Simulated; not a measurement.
Debugging a single point from an input written key by key of CH3FMoO2, SMILES [CH3][Mo](=[O])(=[O])[F] (Python API).

`ch3fmoo2_deck.py`
```python
# -*- coding: utf-8 -*-
import dft
import numpy as np
import pandas as pd


def main():
    deck = {
        "crystal": {
            "periodic": [False, False, False],
            "atoms": [
                {"symbol": "C", "position_ang": [-1.0774, -0.0652, 0.4526]},
                {"symbol": "Mo", "position_ang": [0.9257, -0.0327, -0.3875]},
                {"symbol": "O", "position_ang": [1.8971, -1.263, 0.4799]},
                {"symbol": "O", "position_ang": [0.942, -0.4368, -2.1573]},
                {"symbol": "F", "position_ang": [1.7447, 1.7615, -0.1754]},
                {"symbol": "H", "position_ang": [-1.5801, -1.0085, 0.3117]},
                {"symbol": "H", "position_ang": [-1.0615, 0.2368, 1.5237]},
                {"symbol": "H", "position_ang": [-1.6982, 0.7507, -0.1035]},
            ],
        },
        "basis": {"gaussian": {"orbitals": "def2-SVP"}},
        "correlation": {"method": "mp2"},
        "output": {"forces": True},
    }
    session = dft.Session.from_dict(deck)
    report = session.plan(threads=1).execute().report()

    for key in ("converged", "free_energy_ev", "reference_energy_ev", "n_frozen", "n_occupied", "n_virtual"):
        print(f"{key:22s} {report[key]}")
    symbols = ["C", "Mo", "O", "O", "F", "H", "H", "H"]
    parts = report["correlation"]
    for name in ("random_phase", "coupled_cluster", "perturbative"):
        if name in parts:
            print(f"{name:16s} {parts[name]['energy']['hartree']:12.7f} Ha")
    if "second_order" in parts:
        pair = parts["second_order"]
        print(f"MP2 same spin {pair['same_spin']['hartree']:.7f} Ha, opposite spin {pair['opposite_spin']['hartree']:.7f} Ha")
    state = report["mean_field"]["state"]
    print(f"mean field: {state['energy']['hartree']:.7f} Ha, <S^2> = {abs(state['spin_squared']):.4f}, stability: {state.get('stability', {}).get('kind')}")

    print("forces (eV/A)")
    for symbol, f in zip(symbols, report["forces_ev_ang"]):
        print(f"  {symbol:2s} {f[0]:9.4f} {f[1]:9.4f} {f[2]:9.4f}")
    charges = report["charge_distribution"]
    table = pd.DataFrame({"atom": symbols, "mulliken": charges["mulliken_charges_e"], "lowdin": charges["lowdin_charges_e"]})
    print(table.round(3).to_string())
    print("dipole (e A):", np.round(charges["dipole_moment_e_ang"], 4) + 0.0)


if __name__ == "__main__":
    main()
```

```console
$ python ch3fmoo2_deck.py
Traceback (most recent call last):
  File "ch3fmoo2_deck.py", line 52, in <module>
    main()
    ~~~~^^
  File "ch3fmoo2_deck.py", line 27, in main
    report = session.plan(threads=1).execute().report()
TypeError: 'dict' object is not callable
```

What is wrong, and how is it mended?

The fault: report is a dict, not a method. Mended:

```diff
--- before
+++ after
@@ -26,3 +26,3 @@
     session = dft.Session.from_dict(deck)
-    report = session.plan(threads=1).execute().report()
+    report = session.plan(threads=1).execute().report
```

After the fix:

```console
$ python ch3fmoo2_deck.py
converged              True
free_energy_ev         -9721.312290487078
reference_energy_ev    -9687.627857793303
n_frozen               4
n_occupied             [20, 20]
n_virtual              [78, 78]
MP2 same spin -0.3673874 Ha, opposite spin -0.8704926 Ha
mean field: -356.0137573 Ha, <S^2> = 0.0000, stability: minimum
forces (eV/A)
  C     0.0432    1.9337   -1.0614
  Mo    2.2521    0.5236   -1.1267
  O    -1.6795    1.6888   -1.6250
  O    -0.2357    0.3055    3.5236
  F    -1.0059   -2.1938   -0.2004
  H    -0.4800   -0.7353    0.0767
  H     0.1396   -0.3049   -0.2754
  H     0.9662   -1.2174    0.6887
  atom  mulliken  lowdin
0    C    -0.422  -0.055
1   Mo     0.965  -0.260
2    O    -0.214   0.136
3    O    -0.216   0.131
4    F    -0.394  -0.079
5    H     0.091   0.025
6    H     0.095   0.042
7    H     0.094   0.061
dipole (e A): [-0.3307 -0.164   0.0904]
```

Total energies depend on the basis set; only differences at equal settings carry meaning. The geometry is a force-field or estimated start, not a minimum of this method, and the basis set is short of its limit. def2 sets replace the cores of elements past krypton by effective core potentials. The Löwdin charges here are taken after orthogonalising the functions within each atom; they differ from plain Löwdin charges, and their signs can be unphysical. It ran for 9.5 s on 1 thread of AMD EPYC 7B13 (Zen 3), on a shared host, peak memory 0.33 GiB.

(A comment or docstring line of the script was reworded after the run, the code is as it ran; lines on the test bed's own set-up are left out of the output.)
